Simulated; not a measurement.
# C3H6BN: molecular dynamics

Aim: follow the molecule's vibrations and see whether its bonds hold. The start is relaxed first. Runs: 250 steps of 0.5 fs under a Langevin thermostat at 300 K; 250 steps of 0.25 fs under a Langevin thermostat at 700 K. SMILES of the start: BNC=C=C.

Method: RKS PBE/STO-3G.

**1. The starting structure**

Bond lengths: B1–N2 1.478 Å, N2–C3 1.444 Å, C3–C4 1.335 Å, C4–C5 1.300 Å, B1–H6 1.170 Å, B1–H7 1.231 Å, N2–H8 1.045 Å, C3–H9 1.053 Å, C5–H10 1.040 Å, C5–H11 1.091 Å. Angles: B1–N2–C3 122.0°, B1–N2–H8 116.9°, C3–N2–H8 121.0°, N2–B1–H6 125.3°, N2–B1–H7 119.7°, H6–B1–H7 115.0°, N2–C3–C4 118.2°, N2–C3–H9 118.5°, C4–C3–H9 122.7°, C3–C4–C5 172.2°, C4–C5–H10 120.6°, C4–C5–H11 116.9°, H10–C5–H11 122.5°.

As a file:

```xyz
11

B    -0.6141    1.5012    1.7445
N    -0.1266    0.3407    0.9695
C    -0.2097    0.2933   -0.4710
C     0.3631   -0.7340   -1.1019
C     0.7563   -1.7868   -1.7553
H    -0.6085    1.5849    2.9112
H    -1.1101    2.4626    1.1568
H     0.3284   -0.4302    1.5083
H    -0.6005    1.1279   -0.9801
H     0.7128   -1.8112   -2.7942
H     1.1742   -2.6054   -1.1671
```

**2. Relaxing the start**

File input.yaml:

```yaml
crystal:
  periodic: [false, false, false]
  atoms:
    - { symbol: B, position_ang: [-0.6141, 1.5012, 1.7445] }
    - { symbol: "N", position_ang: [-0.1266, 0.3407, 0.9695] }
    - { symbol: C, position_ang: [-0.2097, 0.2933, -0.471] }
    - { symbol: C, position_ang: [0.3631, -0.734, -1.1019] }
    - { symbol: C, position_ang: [0.7563, -1.7868, -1.7553] }
    - { symbol: H, position_ang: [-0.6085, 1.5849, 2.9112] }
    - { symbol: H, position_ang: [-1.1101, 2.4626, 1.1568] }
    - { symbol: H, position_ang: [0.3284, -0.4302, 1.5083] }
    - { symbol: H, position_ang: [-0.6005, 1.1279, -0.9801] }
    - { symbol: H, position_ang: [0.7128, -1.8112, -2.7942] }
    - { symbol: H, position_ang: [1.1742, -2.6054, -1.1671] }
basis:
  gaussian: { orbitals: STO-3G }
hamiltonian:
  xc: pbe
relax:
  f_tol: 0.02
  max_steps: 40
scf:
  lower_state_search: "off"
```

Started as:

```sh
> dft run input.yaml --threads 1 --pin off --max-ram 2048MiB --backend cpu --events-out ev --progress --plain --runs-dir out
```

Standard output (excerpt; [...] marks lines left out):

```text
Warning: RAYON_NUM_THREADS=1 ignored (pool sized by the plan → 1); use --threads N
[...]
Functional definition: PBE
[...]
466 factors; integrals over basis functions are off by at most 2.6e-5 eV
[...]
mean field -5296.04181906 eV, -194.6259470643 hartree, gradient 1.8e-6 eV, S^2 0.000000; 0 other end points of the search recorded, 0 dependent functions left out
[...]
reference -5296.04184414 eV, -194.6259479860 hartree; 18, 18 occupied and 13, 13 virtual orbitals, 466 factors
relax step   1: F+E_penalty+E_count = -5296.04181906 eV  Δ(F+E_penalty+E_count) = +0.000e0 eV  max|allowed force component| = 4.662e0 eV/Å  Δτ_max = 0.0000 Å  (33 SCF iters, accepted)
[...]
relax step   4: F+E_penalty+E_count = -5299.10229964 eV  Δ(F+E_penalty+E_count) = -5.752e-1 eV  max|allowed force component| = 1.034e0 eV/Å  Δτ_max = 0.1949 Å  (19 SCF iters, accepted)
[...]
relax step   7: F+E_penalty+E_count = -5299.78663789 eV  Δ(F+E_penalty+E_count) = -1.225e-1 eV  max|allowed force component| = 7.308e-1 eV/Å  Δτ_max = 0.1947 Å  (18 SCF iters, accepted)
[...]
relax step  10: F+E_penalty+E_count = -5299.85318640 eV  Δ(F+E_penalty+E_count) = -1.463e-2 eV  max|allowed force component| = 1.453e-1 eV/Å  Δτ_max = 0.1000 Å  (19 SCF iters, accepted)
[...]
relax step  12: F+E_penalty+E_count = -5299.85655893 eV  Δ(F+E_penalty+E_count) = -3.664e-4 eV  max|allowed force component| = 3.378e-2 eV/Å  Δτ_max = 0.0158 Å  (21 SCF iters, accepted)
[...]
relax step  13: F+E_penalty+E_count = -5299.85662377 eV  Δ(F+E_penalty+E_count) = -6.484e-5 eV  max|allowed force component| = 4.880e-3 eV/Å  Δτ_max = 0.0029 Å  (14 SCF iters, accepted)
Total energy: -5299.85664925 eV, -194.7661394880 hartree
Atom 0 at    -0.588577     1.573824     1.732631 Å, force     0.000680    -0.001720    -0.001458 eV/Å
Atom 1 at    -0.040750     0.517574     0.990499 Å, force    -0.000798    -0.000601    -0.003745 eV/Å
Atom 2 at    -0.313574     0.215549    -0.410967 Å, force     0.001448     0.000421     0.004880 eV/Å
Atom 3 at     0.230246    -0.798965    -1.074927 Å, force    -0.002707     0.002916     0.000945 eV/Å
Atom 4 at     0.766513    -1.804388    -1.739821 Å, force     0.001767    -0.002952    -0.002190 eV/Å
Atom 5 at    -0.267389     1.684671     2.858944 Å, force     0.000737    -0.000131     0.001968 eV/Å
Atom 6 at    -1.343683     2.303503     1.202595 Å, force    -0.002073     0.002028    -0.001895 eV/Å
Atom 7 at     0.639793    -0.163251     1.418895 Å, force     0.000607    -0.000438     0.000383 eV/Å
Atom 8 at    -1.028025     0.922750    -0.876892 Å, force     0.000541    -0.000423     0.000642 eV/Å
Atom 9 at     1.718298    -1.703548    -2.297626 Å, force    -0.000361    -0.000033     0.000291 eV/Å
Atom 10 at     0.292449    -2.804720    -1.782630 Å, force     0.000159     0.000934     0.000178 eV/Å
Dipole moment:     0.193668    -0.331614    -0.172942 e Å
Checks for a lower state left out: stability, starts, cluster_reference, orbital_swaps, neighbouring_geometries, increment
```

It took 20 s on 1 thread of Arm Neoverse V1, shared host; peak memory 0.11 GiB.

Relaxation path:

| step | energy from step 1 (eV) | largest force component (eV/Å) |
| --- | --- | --- |
| 1 | 0.0000 | 4.6621 |
| 2 | -1.6310 | 2.1111 |
| 3 | -2.4853 | 1.1256 |
| 4 | -3.0605 | 1.0343 |
| 5 | -3.4331 | 0.9147 |
| 6 | -3.6223 | 0.6761 |
| 7 | -3.7448 | 0.7308 |
| 8x | -3.6928 | 0.8066 |
| 9 | -3.7967 | 0.3083 |
| 10 | -3.8114 | 0.1453 |
| 11 | -3.8144 | 0.0628 |
| 12 | -3.8147 | 0.0338 |
| 13 | -3.8148 | 0.0049 |

Step 1 is the start. 1 step was tried and not accepted (marked x).

After: Bond lengths: B1–N2 1.402 Å, N2–C3 1.459 Å, C3–C4 1.329 Å, C4–C5 1.319 Å, B1–H6 1.176 Å, B1–H7 1.176 Å, N2–H8 1.054 Å, C3–H9 1.108 Å, C5–H10 1.108 Å, C5–H11 1.108 Å. Angles: B1–N2–C3 126.2°, B1–N2–H8 121.6°, C3–N2–H8 112.2°, N2–B1–H6 118.1°, N2–B1–H7 118.7°, H6–B1–H7 123.2°, N2–C3–C4 124.1°, N2–C3–H9 113.1°, C4–C3–H9 122.8°, C3–C4–C5 179.7°, C4–C5–H10 122.3°, C4–C5–H11 122.3°, H10–C5–H11 115.5°.

**3. Run 1**

250 steps of 0.5 fs under a Langevin thermostat at 300 K, from the relaxed start.

File input.yaml:

```yaml
crystal:
  periodic: [false, false, false]
  atoms:
    - { symbol: B, position_ang: [-0.588577, 1.573824, 1.732631] }
    - { symbol: "N", position_ang: [-0.04075, 0.517574, 0.990499] }
    - { symbol: C, position_ang: [-0.313574, 0.215549, -0.410967] }
    - { symbol: C, position_ang: [0.230246, -0.798965, -1.074927] }
    - { symbol: C, position_ang: [0.766513, -1.804388, -1.739821] }
    - { symbol: H, position_ang: [-0.267389, 1.684671, 2.858944] }
    - { symbol: H, position_ang: [-1.343683, 2.303503, 1.202595] }
    - { symbol: H, position_ang: [0.639793, -0.163251, 1.418895] }
    - { symbol: H, position_ang: [-1.028025, 0.92275, -0.876892] }
    - { symbol: H, position_ang: [1.718298, -1.703548, -2.297626] }
    - { symbol: H, position_ang: [0.292449, -2.80472, -1.78263] }
basis:
  gaussian: { orbitals: STO-3G }
hamiltonian:
  xc: pbe
md:
  timestep: 0.5
  n_steps: 250
  ensemble: nvt_langevin
  temperature: 300.0
  initial_velocities: maxwell_boltzmann
  seed: 459042
  friction: 0.01
scf:
  lower_state_search: "off"
```

Started as:

```sh
> dft run input.yaml --threads 1 --pin off --max-ram 2048MiB --backend cpu --events-out ev --progress --plain --runs-dir out
```

Standard output (excerpt; [...] marks lines left out):

```text
Warning: RAYON_NUM_THREADS=1 ignored (pool sized by the plan → 1); use --threads N
[...]
[... 1 set-up line as earlier in the session ...]
[...]
467 factors; integrals over basis functions are off by at most 1.4e-5 eV
[...]
mean field -5299.85662034 eV, -194.7661384255 hartree, gradient 5.8e-6 eV, S^2 0.000000; 0 other end points of the search recorded, 0 dependent functions left out
[...]
reference -5299.85664588 eV, -194.7661393641 hartree; 18, 18 occupied and 13, 13 virtual orbitals, 467 factors
md step     0: t =     0.00 fs  T =   272.7 K  F+E_penalty+E_count = -5299.85662034 eV  E_kin = 0.387780 eV  (13 SCF iters)
[...]
md step    30: t =    15.00 fs  T =   219.6 K  F+E_penalty+E_count = -5299.72198470 eV  E_kin = 0.312279 eV  (21 SCF iters)
[...]
md step    60: t =    30.00 fs  T =   185.9 K  F+E_penalty+E_count = -5299.66243938 eV  E_kin = 0.264277 eV  (21 SCF iters)
[...]
md step    90: t =    45.00 fs  T =   112.4 K  F+E_penalty+E_count = -5299.64254088 eV  E_kin = 0.159757 eV  (22 SCF iters)
[...]
md step   120: t =    60.00 fs  T =   151.4 K  F+E_penalty+E_count = -5299.61382705 eV  E_kin = 0.215227 eV  (21 SCF iters)
md step   121: t =    60.50 fs  T =   145.8 K  F+E_penalty+E_count = -5299.60518490 eV  E_kin = 0.207263 eV  (21 SCF iters)
```

**4. More of the same log: dynamics from the start**

The log, continued (excerpt; [...] marks lines left out):

```text
md step   122: t =    61.00 fs  T =   173.6 K  F+E_penalty+E_count = -5299.60674676 eV  E_kin = 0.246844 eV  (21 SCF iters)
[...]
md step   154: t =    77.00 fs  T =   220.3 K  F+E_penalty+E_count = -5299.66094387 eV  E_kin = 0.313298 eV  (21 SCF iters)
[...]
md step   186: t =    93.00 fs  T =   246.8 K  F+E_penalty+E_count = -5299.58515639 eV  E_kin = 0.350966 eV  (21 SCF iters)
[...]
md step   218: t =   109.00 fs  T =   191.4 K  F+E_penalty+E_count = -5299.47472200 eV  E_kin = 0.272092 eV  (21 SCF iters)
[...]
md step   249: t =   124.50 fs  T =   208.5 K  F+E_penalty+E_count = -5299.50005467 eV  E_kin = 0.296484 eV  (21 SCF iters)
[...]
md step   250: t =   125.00 fs  T =   189.0 K  F+E_penalty+E_count = -5299.47307102 eV  E_kin = 0.268762 eV  (21 SCF iters)
Total energy: -5299.47309657 eV, -194.7520441872 hartree
[...]
Atom 2 at    -0.415624     0.284546    -0.344886 Å, force    -1.239962    -0.607814    -1.920927 eV/Å
Atom 3 at     0.107226    -0.753485    -1.015578 Å, force    -0.142841     0.331021    -0.113125 eV/Å
Atom 4 at     0.614890    -1.719120    -1.781520 Å, force     2.155783     3.067212     0.413530 eV/Å
Atom 5 at    -0.560454     2.088719     2.722166 Å, force     0.462491    -0.291458    -0.763437 eV/Å
Atom 6 at    -1.684375     2.297514     1.106814 Å, force    -0.320240     0.328470    -0.941024 eV/Å
Atom 7 at     0.648596     0.156289     1.443146 Å, force    -0.176070     0.117887     0.038474 eV/Å
Atom 8 at    -1.278699     0.915294    -0.726751 Å, force     0.860600    -0.621217    -0.237482 eV/Å
Atom 9 at     1.620982    -1.540201    -2.315506 Å, force    -1.515134    -0.404636     0.358017 eV/Å
Atom 10 at     0.237791    -2.702668    -1.725725 Å, force    -0.734579    -2.225133    -0.187529 eV/Å
Dipole moment:     0.268923    -0.287614    -0.126127 e Å
Checks for a lower state left out: stability, starts, cluster_reference, orbital_swaps, neighbouring_geometries, increment
```

It took 5.2 min on 1 thread of Arm Neoverse V1, shared host; peak memory 0.07 GiB.

**5. Frames and traces**

One step in 10; energies are changes from step 0:

| time (fs) | T (K) | potential energy change (meV/atom) |
| --- | --- | --- |
| 0.0 | 273 | 0.0 |
| 5.0 | 177 | 14.3 |
| 10.0 | 200 | 12.9 |
| 15.0 | 220 | 12.2 |
| 20.0 | 203 | 13.3 |
| 25.0 | 147 | 18.0 |
| 30.0 | 186 | 17.7 |
| 35.0 | 217 | 13.9 |
| 40.0 | 175 | 14.7 |
| 45.0 | 112 | 19.5 |
| 50.0 | 191 | 14.1 |
| 55.0 | 189 | 17.2 |
| 60.0 | 151 | 22.1 |
| 65.0 | 168 | 26.4 |
| 70.0 | 199 | 26.6 |
| 75.0 | 199 | 19.4 |
| 80.0 | 163 | 27.5 |
| 85.0 | 198 | 26.1 |
| 90.0 | 245 | 21.8 |
| 95.0 | 194 | 31.5 |
| 100.0 | 282 | 25.6 |
| 105.0 | 194 | 33.0 |
| 110.0 | 176 | 38.2 |
| 115.0 | 213 | 33.3 |
| 120.0 | 209 | 30.1 |
| 125.0 | 189 | 34.9 |

time (fs), T (K) and a bar:
```
      0.0        273 #########################
      5.5        154 #########
     11.0        148 ########
     16.5        150 ########
     21.5        101 #
     27.0         93 
     32.5        199 ###############
     38.0        173 ###########
     43.5        136 ######
     49.0        188 #############
     54.5        200 ###############
     60.0        151 ########
     65.0        168 ##########
     70.5        187 #############
     76.0        203 ###############
     81.5        136 ######
     87.0        230 ###################
     92.5        239 ####################
     98.0        241 ####################
    103.5        311 ##############################
    108.5        218 #################
    114.0        248 #####################
    119.5        236 ####################
    125.0        189 #############
```

Maxima of the velocity power spectrum (cm⁻¹, relative height; resolution about 530 cm⁻¹): 470 (42), 1000 (100), 2200 (25), 3400 (84).

**6. Frames from the trajectory**

Extended XYZ, with forces in eV/Å:

```xyz
11
time_fs=15.5 T=203 dE=0.1629
B    -0.606    1.573    1.749   -0.284    0.714    0.575
N    -0.053    0.550    0.982    0.722   -1.287    0.483
C    -0.321    0.200   -0.415   -1.035    1.042    0.164
C     0.256   -0.835   -1.010    0.215   -0.694   -1.304
C     0.785   -1.811   -1.759    0.860    1.832    0.656
H    -0.290    1.684    2.905   -0.158   -0.156   -0.754
H    -1.369    2.312    1.223    0.160   -0.128    0.137
H     0.600   -0.174    1.438   -0.446    0.703   -0.427
H    -1.121    0.887   -0.876    1.179   -0.895    0.315
H     1.792   -1.647   -2.271   -1.163   -0.384    0.324
H     0.307   -2.789   -1.806   -0.050   -0.745   -0.167
11
time_fs=31.0 T=158 dE=0.2345
B    -0.648    1.567    1.744    0.137   -0.303    0.315
N    -0.040    0.552    1.000   -0.260    0.128   -0.176
C    -0.321    0.158   -0.368    0.895   -0.183    0.639
C     0.203   -0.848   -1.031    1.196   -1.695   -0.483
C     0.817   -1.825   -1.693   -1.973   -1.125    0.777
H    -0.328    1.582    2.859    0.206    0.277    0.553
H    -1.439    2.304    1.330   -0.368    0.195   -0.502
H     0.683   -0.034    1.477    0.179   -0.444   -0.058
H    -0.946    0.825   -0.909   -1.543    1.418   -0.614
H     1.715   -1.648   -2.260    1.148    0.231   -0.596
H     0.419   -2.905   -1.757    0.382    1.501    0.145
11
time_fs=47.0 T=138 dE=0.2144
B    -0.680    1.549    1.733    0.199   -0.224   -0.609
N    -0.015    0.519    0.998   -0.636    0.122    0.302
C    -0.327    0.163   -0.410   -1.234    1.105    0.829
C     0.198   -0.875   -1.041    0.725   -0.764   -0.770
C     0.823   -1.851   -1.701    1.105    2.092   -0.192
H    -0.362    1.809    2.867   -0.252   -0.366   -0.761
H    -1.527    2.130    1.109    0.503   -0.086    0.539
H     0.621   -0.190    1.467    0.088    0.386   -0.243
H    -1.164    0.840   -0.810    1.170   -0.848    0.196
H     1.791   -1.684   -2.286   -1.061    0.005    0.644
H     0.461   -2.859   -1.746   -0.608   -1.421    0.064
11
time_fs=62.5 T=218 dE=0.1974
B    -0.694    1.563    1.675    0.480   -1.290    0.964
N    -0.048    0.529    0.979    0.506    0.490    0.668
C    -0.339    0.143   -0.367    0.195   -0.127   -0.251
C     0.238   -0.853   -1.011    0.214    0.116   -0.409
C     0.796   -1.806   -1.725   -1.506   -1.148    1.053
H    -0.484    1.553    2.832    0.158    0.605    0.018
H    -1.487    2.193    1.143   -0.685    0.620   -0.461
H     0.755   -0.008    1.408   -0.326   -0.109    0.024
H    -1.132    0.755   -0.795   -0.611    0.284   -0.443
H     1.626   -1.625   -2.390    0.940   -0.067   -0.691
H     0.366   -2.848   -1.618    0.636    0.626   -0.472
11
time_fs=78.0 T=238 dE=0.1772
B    -0.737    1.586    1.714   -0.481    1.688   -0.356
N    -0.059    0.623    0.988   -0.429   -0.848   -0.875
C    -0.391    0.158   -0.381    0.424   -0.069    0.248
C     0.276   -0.794   -1.035   -0.253   -0.510   -0.305
C     0.725   -1.795   -1.786    0.920    0.457   -0.214
H    -0.421    1.907    2.788    0.213   -0.435    0.473
H    -1.526    2.267    1.160   -0.138   -0.329   -0.046
H     0.630   -0.002    1.468    0.425   -0.222   -0.097
H    -1.238    0.664   -0.903    0.157    0.160    0.526
H     1.577   -1.650   -2.523   -0.751   -0.119    0.653
H     0.368   -2.844   -1.687   -0.087    0.229   -0.006
11
time_fs=94.0 T=220 dE=0.2943
B    -0.762    1.712    1.677   -0.173   -1.285    0.593
N    -0.097    0.661    0.963    0.238    0.495    1.335
C    -0.394    0.161   -0.334   -0.889    0.356   -1.627
C     0.244   -0.768   -1.063   -0.369    0.391    0.305
C     0.684   -1.751   -1.830    0.953    0.916   -0.223
H    -0.404    1.836    2.818   -0.057    0.302   -0.758
H    -1.773    2.216    1.264    0.870   -0.162   -0.101
H     0.700    0.112    1.376    0.116    0.280    0.458
H    -1.264    0.758   -0.712    0.359   -0.472   -0.514
H     1.564   -1.708   -2.522   -0.406    0.449    0.272
H     0.230   -2.726   -1.829   -0.640   -1.270    0.260
11
time_fs=109.5 T=180 dE=0.4092
B    -0.778    1.732    1.682    0.469   -0.213   -1.885
N    -0.097    0.693    1.028   -0.789   -0.165   -1.749
C    -0.425    0.230   -0.376    1.189   -0.203    1.420
C     0.170   -0.757   -1.040   -0.280    0.605    0.699
C     0.648   -1.704   -1.808   -2.143   -2.392    0.314
H    -0.259    2.155    2.611   -0.066    0.342    1.155
H    -1.622    2.209    1.015   -0.380    0.142    0.596
H     0.797    0.295    1.399    0.208   -0.422    0.054
H    -1.155    0.827   -0.927   -0.664    0.544    0.202
H     1.430   -1.516   -2.518    1.221   -0.026   -0.853
H     0.107   -2.746   -1.853    1.235    1.787    0.046
11
time_fs=125.0 T=189 dE=0.3835
B    -0.764    1.785    1.576   -0.436    0.169    2.428
N    -0.150    0.682    0.992    1.086    0.137    0.925
C    -0.416    0.284   -0.345   -1.240   -0.608   -1.921
C     0.107   -0.753   -1.016   -0.143    0.331   -0.113
C     0.615   -1.719   -1.782    2.156    3.067    0.413
H    -0.560    2.089    2.722    0.463   -0.291   -0.763
H    -1.684    2.297    1.107   -0.320    0.329   -0.941
H     0.649    0.156    1.443   -0.176    0.118    0.038
H    -1.279    0.915   -0.727    0.861   -0.621   -0.237
H     1.621   -1.540   -2.316   -1.515   -0.405    0.358
H     0.238   -2.703   -1.726   -0.735   -2.225   -0.188
```

Reading of run 1. Against a set 300 K the second half averages 226 K with a spread of 42 K; 26 meV/atom has gone into potential energy, and a thermostat that acts over some 100 fs has not made it up in 125 fs. The bonding pattern survives the run.

**7. Run 2**

250 steps of 0.25 fs under a Langevin thermostat at 700 K, starting from the last frame of an earlier run, with new velocities.

File input.yaml:

```yaml
crystal:
  periodic: [false, false, false]
  atoms:
    - { symbol: B, position_ang: [-0.764403, 1.784644, 1.576084] }
    - { symbol: "N", position_ang: [-0.150106, 0.68195, 0.991737] }
    - { symbol: C, position_ang: [-0.415624, 0.284546, -0.344886] }
    - { symbol: C, position_ang: [0.107226, -0.753485, -1.015578] }
    - { symbol: C, position_ang: [0.61489, -1.71912, -1.78152] }
    - { symbol: H, position_ang: [-0.560454, 2.088719, 2.722166] }
    - { symbol: H, position_ang: [-1.684375, 2.297514, 1.106814] }
    - { symbol: H, position_ang: [0.648596, 0.156289, 1.443146] }
    - { symbol: H, position_ang: [-1.278699, 0.915294, -0.726751] }
    - { symbol: H, position_ang: [1.620982, -1.540201, -2.315506] }
    - { symbol: H, position_ang: [0.237791, -2.702668, -1.725725] }
basis:
  gaussian: { orbitals: STO-3G }
hamiltonian:
  xc: pbe
md:
  timestep: 0.25
  n_steps: 250
  ensemble: nvt_langevin
  temperature: 700.0
  initial_velocities: maxwell_boltzmann
  seed: 723513
  friction: 0.5
scf:
  lower_state_search: "off"
```

Started as:

```sh
> dft run input.yaml --threads 1 --pin off --max-ram 2048MiB --backend cpu --events-out ev --progress --plain --runs-dir out
```

Standard output (excerpt; [...] marks lines left out):

```text
Warning: RAYON_NUM_THREADS=1 ignored (pool sized by the plan → 1); use --threads N
[...]
[... 1 set-up line as earlier in the session ...]
[...]
468 factors; integrals over basis functions are off by at most 1.4e-5 eV
[...]
mean field -5299.47306304 eV, -194.7520429547 hartree, gradient 9.0e-6 eV, S^2 0.000000; 0 other end points of the search recorded, 0 dependent functions left out
[...]
reference -5299.47308860 eV, -194.7520438941 hartree; 18, 18 occupied and 13, 13 virtual orbitals, 468 factors
md step     0: t =     0.00 fs  T =   636.4 K  F+E_penalty+E_count = -5299.47306304 eV  E_kin = 0.904820 eV  (13 SCF iters)
[...]
md step    30: t =     7.50 fs  T =   777.9 K  F+E_penalty+E_count = -5299.23243345 eV  E_kin = 1.106136 eV  (21 SCF iters)
[...]
md step    60: t =    15.00 fs  T =   643.6 K  F+E_penalty+E_count = -5299.41785502 eV  E_kin = 0.915119 eV  (21 SCF iters)
[...]
md step    90: t =    22.50 fs  T =   760.1 K  F+E_penalty+E_count = -5298.98976509 eV  E_kin = 1.080717 eV  (21 SCF iters)
[...]
md step   120: t =    30.00 fs  T =   712.0 K  F+E_penalty+E_count = -5299.20288741 eV  E_kin = 1.012431 eV  (14 SCF iters)
md step   121: t =    30.25 fs  T =   698.9 K  F+E_penalty+E_count = -5299.24431540 eV  E_kin = 0.993796 eV  (21 SCF iters)
```

(Continued in part 2 of 2.)
